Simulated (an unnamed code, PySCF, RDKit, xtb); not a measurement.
**Solving C2H4FI, step by step**

Given the formula C2H4FI and nothing else, which arrangement of the atoms is the most stable in the gas at 1000 K, and what are its properties?

Plan: many cheap relaxations first (GFN2-xTB), then density-functional screening, relaxation at PBE0-D3(BJ)/def2-SVP, vibrations and a final energy. The numbers are computed, not measured.

3 further runs of the same task are left out: 3 set aside as unsound or not needed.

**1. Candidates**

A program enumerates the bonding patterns with one Lewis structure each (two rings at most, one unusual centre or charged pair), with their diastereomers. O–O, O–halogen and N–halogen bonds and N–N–N chains are not drawn. That gives 2 candidates.

| label | SMILES | spin |
| --- | --- | --- |
| c309 | C[C@H](F)I | singlet |
| c499 | FCCI | singlet |

Candidates are built by distance geometry, with a force field where one applies, in up to four conformers (letters a to d). 6 starts with atoms placed at random are added, to find patterns that the rules miss.

**2. Search with GFN2-xTB**

All 8 starts are relaxed the same way. One of them, c219 (atoms placed at random), in full:

The input, start.xyz:

```xyz
8
c219
C      0.487430     0.959230    -0.303030
C      0.221580    -0.693150    -0.599270
F      1.030380    -0.061310    -2.084920
I     -1.689580     1.272900    -0.711170
H     -2.144150     0.221140     0.707980
H     -0.588630     1.760510     0.674570
H      1.144910     0.078660     0.106820
H     -0.500210     0.603800    -1.345450
```

Started as:

```console
xtb start.xyz --gfn 2 --opt
```

The log of the run, shortened:

```text
* xtb version 6.7.1
[...]
          :  # basis functions                  26          :
[...]
          :  # electrons                        26          :
[...]
          :  Hamiltonian                  GFN2-xTB          :
[...]
          :  net charge                          0          :
          :  unpaired electrons                  0          :
[...]
   *** convergence criteria satisfied after 17 iterations ***
[...]
   *** GEOMETRY OPTIMIZATION CONVERGED AFTER 97 ITERATIONS ***
[...]
   *** convergence criteria satisfied after 3 iterations ***
[...]
         ::                     SUMMARY                     ::
         :::::::::::::::::::::::::::::::::::::::::::::::::::::
         :: total energy             -14.831624347289 Eh    ::
         :: gradient norm              0.000520238517 Eh/a0 ::
         :: HOMO-LUMO gap              4.794132555526 eV    ::
         ::.................................................::
         :: SCC energy               -14.963184336119 Eh    ::
         :: -> isotropic ES            0.016292205735 Eh    ::
         :: -> anisotropic ES         -0.000717698820 Eh    ::
         :: -> anisotropic XC          0.003083783272 Eh    ::
         :: -> dispersion             -0.003305094305 Eh    ::
         :: repulsion energy           0.131559988830 Eh    ::
         :: add. restraining           0.000000000000 Eh    ::
         :: total charge               0.000000000000 e     ::
         :::::::::::::::::::::::::::::::::::::::::::::::::::::
[...]
        13        2.0000           -0.4142018             -11.2710 (HOMO)
        14                         -0.2380206              -6.4769 (LUMO)
[...]
     #   Z          covCN         q      C6AA      α(0)
     1   6 C        2.836    -0.105    30.642     9.071
     2   6 C        2.690     0.130    25.142     8.206
     3   9 F        0.786    -0.226    11.511     4.008
     4  53 I        0.913    -0.215   387.932    34.001
     5   1 H        0.913     0.209     1.055     1.606
     6   1 H        0.926     0.068     2.109     2.271
     7   1 H        0.926     0.057     2.235     2.338
     8   1 H        0.926     0.083     1.952     2.185
[...]
     #   Z sym  total        # sym  WBO       # sym  WBO       # sym  WBO
 ---------------------------------------------------------------------------
     1   6 C    3.987 --     2 C    1.952     6 H    0.973     8 H    0.968
     2   6 C    3.880 --     1 C    1.952     3 F    0.960     7 H    0.960
     3   9 F    1.094 --     2 C    0.960
     4  53 I    0.960 --     5 H    0.952
     5   1 H    0.956 --     4 I    0.952
     6   1 H    0.995 --     1 C    0.973
     7   1 H    0.997 --     2 C    0.960
     8   1 H    0.993 --     1 C    0.968
 ---------------------------------------------------------------------------
[...]
molecular dipole:
                 x           y           z       tot (Debye)
 q only:        0.994       0.122       0.228
   full:        1.293      -0.065       0.615       3.644
molecular quadrupole (traceless):
[...]
          | TOTAL ENERGY              -14.831624347289 Eh   |
          | GRADIENT NORM               0.000520238517 Eh/α |
          | HOMO-LUMO GAP               4.794132555526 eV   |
           -------------------------------------------------
[...]
```

**3. What the search left**

8 of the 8 relaxations converged; 1 ended on a minimum already found. 7 distinct structures remain:

| label | start | SMILES after | spin | energy (kcal/mol) | note |
| --- | --- | --- | --- | --- | --- |
| c309a | drawn | C[C@H](F)I | singlet | 0.0 |  |
| c499a | drawn | FCCI | singlet | 0.2 |  |
| c219 | random | C=CF.I | singlet | 17.7 | fell apart |
| c346 | random | C#C.F.I | singlet | 56.7 | fell apart |
| c920 | random | [CH2][CH][IH][F] ‡ | singlet | 59.3 |  |
| c690 | random | C#C.F.I | singlet | 60.0 | fell apart |
| c429 | random | [F][CH2][C][IH2] ‡ | singlet | 151.3 |  |

‡ marks the bonded skeleton alone, with all bonds drawn single: no Lewis structure was assigned that passes a check against the bond lengths.

**4. Single points on the low minima**

A choice of the minima (the low ones first, few conformers of a pattern, up to a cap) and the lowest that fell apart get a single point at r2SCAN-D4/def2-SVP on the tight-binding geometry, and one at HF/STO-3G for comparison. The lowest singlets are also tried as triplets at the same geometry (label ending in t). The first, c309a:

The input, input.yaml:

```yaml
crystal:
  periodic: [false, false, false]
  atoms:
    - {symbol: C, position_ang: [1.655566, 0.096369, 0.146814]}
    - {symbol: C, position_ang: [2.276006, 0.662099, 1.399943]}
    - {symbol: F, position_ang: [1.380750, 0.663009, 2.417616]}
    - {symbol: I, position_ang: [2.964628, 2.709748, 1.094763]}
    - {symbol: H, position_ang: [1.331069, -0.925896, 0.340482]}
    - {symbol: H, position_ang: [0.789268, 0.685337, -0.148234]}
    - {symbol: H, position_ang: [2.379616, 0.093375, -0.663579]}
    - {symbol: H, position_ang: [3.150506, 0.099733, 1.737398]}
basis:
  gaussian:
    orbitals: def2-SVP
hamiltonian:
  xc: r2scan
  dispersion: d4
scf:
  lower_state_search: "off"
```

Started as:

```console
dft run input.yaml --threads 1 --pin off --max-ram 2610MiB --events-out events.jsonl --progress --plain --runs-dir runs
```

The log of the run, shortened:

```text
Warning: RAYON_NUM_THREADS=1 ignored (pool sized by the plan → 1); use --threads N
Functional definition: r2SCAN
  name "r2SCAN"
[...]
1012 factors; their error is unknown
[...]
mean field -12953.76403066 eV, -476.0420477503 hartree, gradient 3.6e-6 eV, S^2 0.000000; 0 other end points of the search recorded, 0 dependent functions left out
reference -12953.76403841 eV, -476.0420480349 hartree; 25, 25 occupied and 63, 63 virtual orbitals, 1012 factors
Total energy: -12953.79925707 eV, -476.0433422968 hartree
Checks for a lower state left out: stability, starts, cluster_reference, orbital_swaps, neighbouring_geometries, increment
```

Run time: 3.9 s. Hardware: 1 thread of Intel Xeon Platinum 8259CL at 2.50GHz (Skylake/Cascade Lake), shared host.

Relative energies in kcal/mol, each column from its lowest structure that stays in one piece:

| label | SMILES | spin | GFN2-xTB | HF/STO-3G | r2SCAN-D4/def2-SVP |
| --- | --- | --- | --- | --- | --- |
| c309a | C[C@H](F)I | singlet | 0.0 | 0.0 | 0.0 |
| c499a | FCCI | singlet | 0.2 | 2.3 | 2.9 |
| c219 | C=CF.I | singlet | 17.7 | 49.5 | 23.8 |
| c920 | [CH2][CH][IH][F] ‡ | singlet | 59.3 | 219.2 | 80.6 |
| c309at | C[C@H](F)I | triplet | – | – | 101.5 |
| c499at | FCCI | triplet | – | – | 106.7 |
| c920t | [CH2][CH][IH][F] ‡ | triplet | – | – | 178.0 |
| c429 | [F][CH2][C][IH2] ‡ | singlet | 151.3 | 319.7 | 181.2 |

‡ marks the bonded skeleton alone, with all bonds drawn single: no Lewis structure was assigned that passes a check against the bond lengths.

**5. Refinement at PBE0-D3(BJ)/def2-SVP**

3 candidates are relaxed at PBE0-D3(BJ)/def2-SVP (chosen among the lowest in one piece). The first, c309a:

The input, input.yaml:

```yaml
crystal:
  periodic: [false, false, false]
  atoms:
    - symbol: C
      position_ang: [1.655566, 0.096369, 0.146814]
    - symbol: C
      position_ang: [2.276006, 0.662099, 1.399943]
    - symbol: F
      position_ang: [1.380750, 0.663009, 2.417616]
    - symbol: I
      position_ang: [2.964628, 2.709748, 1.094763]
    - symbol: H
      position_ang: [1.331069, -0.925896, 0.340482]
    - symbol: H
      position_ang: [0.789268, 0.685337, -0.148234]
    - symbol: H
      position_ang: [2.379616, 0.093375, -0.663579]
    - symbol: H
      position_ang: [3.150506, 0.099733, 1.737398]
basis:
  gaussian: {orbitals: def2-SVP}
hamiltonian: {xc: {name: PBE0}, dispersion: d3bj}
scf: {lower_state_search: off}
relax: {f_tol: 0.003}
```

Started as:

```console
dft run input.yaml --threads 1 --pin off --max-ram 2610MiB --events-out events.jsonl --progress --plain --runs-dir runs
```

The log of the run, shortened:

```text
Warning: RAYON_NUM_THREADS=1 ignored (pool sized by the plan → 1); use --threads N
[...]
Functional definition: PBE0
  name "PBE0"
[...]
1065 factors; integrals over basis functions are off by at most 2.9e-4 eV
[...]
mean field -12948.32221880 eV, -475.8420648527 hartree, gradient 4.5e-6 eV, S^2 0.000000; 0 other end points of the search recorded, 0 dependent functions left out
[...]
reference -12948.32224041 eV, -475.8420656472 hartree; 25, 25 occupied and 63, 63 virtual orbitals, 1065 factors
relax step   1: F+E_penalty+E_count = -12948.46190273 eV  Δ(F+E_penalty+E_count) = +0.000e0 eV  max|allowed force component| = 4.810e-1 eV/Å  Δτ_max = 0.0000 Å  (14 SCF iters, accepted)
[...]
relax step   5: F+E_penalty+E_count = -12948.47701094 eV  Δ(F+E_penalty+E_count) = -3.234e-4 eV  max|allowed force component| = 1.098e-2 eV/Å  Δτ_max = 0.0066 Å  (14 SCF iters, accepted)
[...]
Total energy: -12948.47704145 eV, -475.8477544804 hartree
Atom 0 at     1.655797     0.099836     0.151304 Å, force    -0.001274    -0.001148     0.000020 eV/Å
Atom 1 at     2.265301     0.655598     1.404324 Å, force     0.000076     0.000784     0.000693 eV/Å
Atom 2 at     1.370719     0.649920     2.415119 Å, force     0.000541    -0.000791    -0.001647 eV/Å
Atom 3 at     2.968603     2.706714     1.101255 Å, force     0.000533     0.000488     0.000059 eV/Å
Atom 4 at     1.319280    -0.930047     0.353605 Å, force     0.000505     0.000226     0.000379 eV/Å
Atom 5 at     0.787854     0.698733    -0.157487 Å, force    -0.000766     0.000480     0.000113 eV/Å
Atom 6 at     2.387860     0.081446    -0.666556 Å, force     0.000681     0.000076     0.000232 eV/Å
Atom 7 at     3.171995     0.121574     1.723641 Å, force    -0.000296    -0.000115     0.000151 eV/Å
Dipole moment:     0.051198    -0.367370    -0.244596 e Å
Checks for a lower state left out: stability, starts, cluster_reference, orbital_swaps, neighbouring_geometries, increment
```

Wall time 27 s (1 thread of Intel Xeon Platinum 8259CL at 2.50GHz (Skylake/Cascade Lake), shared host).

Energy change by step (eV): 0.0000, -0.0107, -0.0145, -0.0148, -0.0151, -0.0151.

After the run. Bond lengths: C1–C2 1.500 Å, C2–F3 1.350 Å, C2–I4 2.189 Å, C1–H5 1.102 Å, C1–H6 1.099 Å, C1–H7 1.098 Å, C2–H8 1.100 Å. Some angles: C1–C2–F3 110.8°, C1–C2–I4 111.2°, F3–C2–I4 108.7°, C1–C2–H8 113.4°, F3–C2–H8 109.1°, I4–C2–H8 103.3°, C2–C1–H5 108.5°, C2–C1–H6 110.7°, C2–C1–H7 110.9°, H5–C1–H6 108.6°.

**6. The relaxed candidates**

| label | spin | r2SCAN-D4/def2-SVP (kcal/mol) | PBE0-D3(BJ)/def2-SVP, relaxed (kcal/mol) | time |
| --- | --- | --- | --- | --- |
| c309a | singlet | 0.0 | 0.0 | 27 s |
| c499a | singlet | 2.9 | 1.7 | 26 s |
| c920 | singlet | 80.6 | 82.3 | 38 s |

c309a: Bond lengths: C1–C2 1.500 Å, C2–F3 1.350 Å, C2–I4 2.189 Å, C1–H5 1.102 Å, C1–H6 1.099 Å, C1–H7 1.098 Å, C2–H8 1.100 Å. Some angles: C1–C2–F3 110.8°, C1–C2–I4 111.2°, F3–C2–I4 108.7°, C1–C2–H8 113.4°, F3–C2–H8 109.1°, I4–C2–H8 103.3°, C2–C1–H5 108.5°, C2–C1–H6 110.7°, C2–C1–H7 110.9°, H5–C1–H6 108.6°.

c499a: Bond lengths: C1–C2 1.510 Å, C1–F3 1.372 Å, C2–I4 2.148 Å, C1–H5 1.103 Å, C1–H6 1.103 Å, C2–H7 1.097 Å, C2–H8 1.097 Å. Some angles: C1–C2–I4 110.6°, C2–C1–F3 108.4°, C1–C2–H7 111.6°, C1–C2–H8 111.6°, I4–C2–H7 106.7°, I4–C2–H8 106.7°, C2–C1–H5 110.9°, C2–C1–H6 110.9°, F3–C1–H5 109.0°, F3–C1–H6 109.0°.

c920: Bond lengths: C1–C2 1.322 Å, C1–I4 2.104 Å, F3–I4 2.090 Å, C1–H5 1.092 Å, C2–H6 1.094 Å, I4–H7 1.717 Å, C2–H8 1.094 Å. Angles: C2–C1–I4 124.6°, C1–I4–F3 78.6°, C1–C2–H6 119.1°, C1–C2–H8 123.1°, C2–C1–H5 129.5°, I4–C1–H5 105.9°, C1–I4–H7 86.1°, F3–I4–H7 164.7°, H6–C2–H8 117.8°.

**7. Harmonic analysis of the finalists**

The lowest few in one piece go on as finalists. Harmonic vibrations at PBE0-D3(BJ)/def2-SVP test each finalist and give the zero-point energy and the thermal terms. The first, c309a:

The input, input.yaml:

```yaml
crystal:
  periodic: [false, false, false]
  atoms:
    - {symbol: C, position_ang: [1.655797, 0.099836, 0.151304]}
    - {symbol: C, position_ang: [2.265301, 0.655598, 1.404324]}
    - {symbol: F, position_ang: [1.370719, 0.649920, 2.415119]}
    - {symbol: I, position_ang: [2.968603, 2.706714, 1.101255]}
    - {symbol: H, position_ang: [1.319280, -0.930047, 0.353605]}
    - {symbol: H, position_ang: [0.787854, 0.698733, -0.157487]}
    - {symbol: H, position_ang: [2.387860, 0.081446, -0.666556]}
    - {symbol: H, position_ang: [3.171995, 0.121574, 1.723641]}
basis:
  gaussian:
    orbitals: def2-SVP
total_charge: 0
magnetization:
  spin_polarized: false
hamiltonian:
  xc: pbe0
  dispersion: d3bj
scf:
  lower_state_search: "off"
phonons: {}
```

Started as:

```console
dft run input.yaml --threads 1 --pin off --max-ram 2610MiB --events-out events.jsonl --progress --plain --runs-dir runs
```

The log of the run, shortened:

```text
Warning: RAYON_NUM_THREADS=1 ignored (pool sized by the plan → 1); use --threads N
Functional definition: PBE0
  name "PBE0"
[...]
1065 factors; integrals over basis functions are off by at most 3.1e-4 eV
[...]
mean field -12948.33739825 eV, -475.8426226874 hartree, gradient 4.6e-6 eV, S^2 0.000000; 0 other end points of the search recorded, 0 dependent functions left out
[...]
reference -12948.33741984 eV, -475.8426234809 hartree; 25, 25 occupied and 63, 63 virtual orbitals, 1065 factors
[...]
1065 factors; integrals over basis functions are off by at most 3.1e-4 eV
mean field -12948.33721160 eV, -475.8426158279 hartree, gradient 1.9e-6 eV, S^2 0.000000; 0 other end points of the search recorded, 0 dependent functions left out
[...]
reference -12948.33723318 eV, -475.8426166213 hartree; 25, 25 occupied and 63, 63 virtual orbitals, 1065 factors
[...]
Atom 1 at     2.265301     0.655598     1.404324 Å, force     0.000057     0.000779     0.000687 eV/Å
Atom 2 at     1.370719     0.649920     2.415119 Å, force     0.000545    -0.000795    -0.001650 eV/Å
Atom 3 at     2.968603     2.706714     1.101255 Å, force     0.000537     0.000495     0.000056 eV/Å
Atom 4 at     1.319280    -0.930047     0.353605 Å, force     0.000502     0.000233     0.000384 eV/Å
Atom 5 at     0.787854     0.698733    -0.157487 Å, force    -0.000761     0.000476     0.000117 eV/Å
Atom 6 at     2.387860     0.081446    -0.666556 Å, force     0.000667     0.000082     0.000249 eV/Å
Atom 7 at     3.171995     0.121574     1.723641 Å, force    -0.000294    -0.000119     0.000152 eV/Å
Dipole moment:     0.051198    -0.367369    -0.244596 e Å
Vibrations: 254.33 261.67 275.60 453.82 551.21 926.55 998.55 1126.80 1171.65 1241.51 1363.61 1407.29 1446.02 1458.37 3065.19 3137.23 3166.50 3196.49 cm⁻¹, zero-point energy 1.580946 eV
Checks for a lower state left out: stability, starts, cluster_reference, orbital_swaps, neighbouring_geometries, increment
```

It took 3.1 min on 1 thread of Intel Xeon Platinum 8259CL at 2.50GHz (Skylake/Cascade Lake), shared host.

**8. Thermal terms of the finalists**

At 1000 K and 1 atm, ideal gas, rigid rotor and harmonic oscillator:

| label | SMILES | spin | point group | lowest mode (cm⁻¹) | zero-point (kcal/mol) | G − E (kcal/mol) |
| --- | --- | --- | --- | --- | --- | --- |
| c309a | C[C@H](F)I | singlet | C1 | 254 | 36.5 | -47.7 |
| c499a | FCCI | singlet | Cs | 127 | 36.9 | -46.1 |
| c920 | [CH2][CH][IH][F] ‡ | singlet | Cs | 120 | 32.0 | -54.3 |

Chiral structures get −RT ln 2 for their mirror image.

‡ marks the bonded skeleton alone, with all bonds drawn single: no Lewis structure was assigned that passes a check against the bond lengths.

**9. The final energy**

Single points at CCSD(T)/def2-SVP + MP2/def2-TZVPP - MP2/def2-SVP on the refined geometries decide the order.

c309a, CCSD(T)/def2-SVP:

The input, input.yaml:

```yaml
basis:
  gaussian:
    orbitals: def2-SVP
crystal:
  periodic: [false, false, false]
  atoms:
    - symbol: C
      position_ang: [1.655797, 0.099836, 0.151304]
    - symbol: C
      position_ang: [2.265301, 0.655598, 1.404324]
    - symbol: F
      position_ang: [1.370719, 0.649920, 2.415119]
    - symbol: I
      position_ang: [2.968603, 2.706714, 1.101255]
    - symbol: H
      position_ang: [1.319280, -0.930047, 0.353605]
    - symbol: H
      position_ang: [0.787854, 0.698733, -0.157487]
    - symbol: H
      position_ang: [2.387860, 0.081446, -0.666556]
    - symbol: H
      position_ang: [3.171995, 0.121574, 1.723641]
correlation:
  method: ccsd_t
  frozen_orbitals: {H: 0, F: 1, C: 1, I: 4}
```

Started as:

```console
dft run input.yaml --threads 1 --pin off --max-ram 2610MiB --events-out events.jsonl --progress --plain --runs-dir runs
```

The log of the run, shortened:

```text
Warning: RAYON_NUM_THREADS=1 ignored (pool sized by the plan → 1); use --threads N
Functional definition: HF
  name "HF"
[...]
965 factors; integrals over basis functions are off by at most 1.3e-3 eV
[...]
mean field -12898.32071139 eV, -474.0045433479 hartree, gradient 2.4e-6 eV, S^2 0.000000; 0 other end points of the search recorded, 0 dependent functions left out
7 core orbitals not correlated: weight in the atoms' cores, before any rotation towards them, 1.000 or more for the frozen orbitals, at most 0.000 for the correlated occupied ones
reference -12898.32071139 eV, -474.0045433479 hartree; 18, 18 occupied and 63, 63 virtual orbitals, 965 factors
second order -16.04188265 eV of doubles, -0.00000000 eV of singles
cycle   1  -16.51247828 eV  change   -4.7e-1 eV  update   8.7e-2
[...]
cycle   9  -16.97756013 eV  change   -7.9e-6 eV  update   2.8e-5
perturbative correction -0.43442971 eV, -0.0159649973 hartree
Total energy: -12915.73270123 eV, -474.6444221722 hartree
```

Run time: 21 s. Hardware: 1 thread of Intel Xeon Platinum 8259CL at 2.50GHz (Skylake/Cascade Lake), shared host.

**10. c309a at MP2/def2-TZVPP**

The input, input.yaml:

```yaml
crystal:
  periodic: [false, false, false]
  atoms:
    - {symbol: C, position_ang: [1.655797, 0.099836, 0.151304]}
    - {symbol: C, position_ang: [2.265301, 0.655598, 1.404324]}
    - {symbol: F, position_ang: [1.370719, 0.649920, 2.415119]}
    - {symbol: I, position_ang: [2.968603, 2.706714, 1.101255]}
    - {symbol: H, position_ang: [1.319280, -0.930047, 0.353605]}
    - {symbol: H, position_ang: [0.787854, 0.698733, -0.157487]}
    - {symbol: H, position_ang: [2.387860, 0.081446, -0.666556]}
    - {symbol: H, position_ang: [3.171995, 0.121574, 1.723641]}
basis:
  gaussian:
    orbitals: def2-TZVPP
correlation:
  method: mp2
  frozen_orbitals: {H: 0, F: 1, C: 1, I: 4}
```

Started as:

```console
dft run input.yaml --threads 1 --pin off --max-ram 2610MiB --events-out events.jsonl --progress --plain --runs-dir runs
```

The log of the run:

```text
Warning: RAYON_NUM_THREADS=1 ignored (pool sized by the plan → 1); use --threads N
Functional definition: HF
  name "HF"
  exchange = exact_x
  correlation = 0
1374 factors; integrals over basis functions are off by at most 1.2e-3 eV
mean field evaluation 1: about -12902.1469 eV, gradient 3.0e1 eV
mean field evaluation 2: about -12902.2721 eV, gradient 3.0e1 eV
mean field evaluation 4: about -12904.4072 eV, gradient 3.8e0 eV
mean field evaluation 8: about -12904.4529 eV, gradient 2.9e-1 eV
mean field -12904.45338981 eV, -474.2299151228 hartree, gradient 4.6e-6 eV, S^2 0.000000; 0 other end points of the search recorded, 0 dependent functions left out
7 core orbitals not correlated: weight in the atoms' cores, before any rotation towards them, 1.000 or more for the frozen orbitals, at most 0.000 for the correlated occupied ones
reference -12904.45338981 eV, -474.2299151228 hartree; 18, 18 occupied and 174, 174 virtual orbitals, 1374 factors
second order -29.80524349 eV of doubles, -0.00000000 eV of singles
Total energy: -12934.25863330 eV, -475.3252376185 hartree
```

It took 8.4 s on 1 thread of Intel Xeon Platinum 8259CL at 2.50GHz (Skylake/Cascade Lake), shared host.

(Part 1 of 2 ends here.)
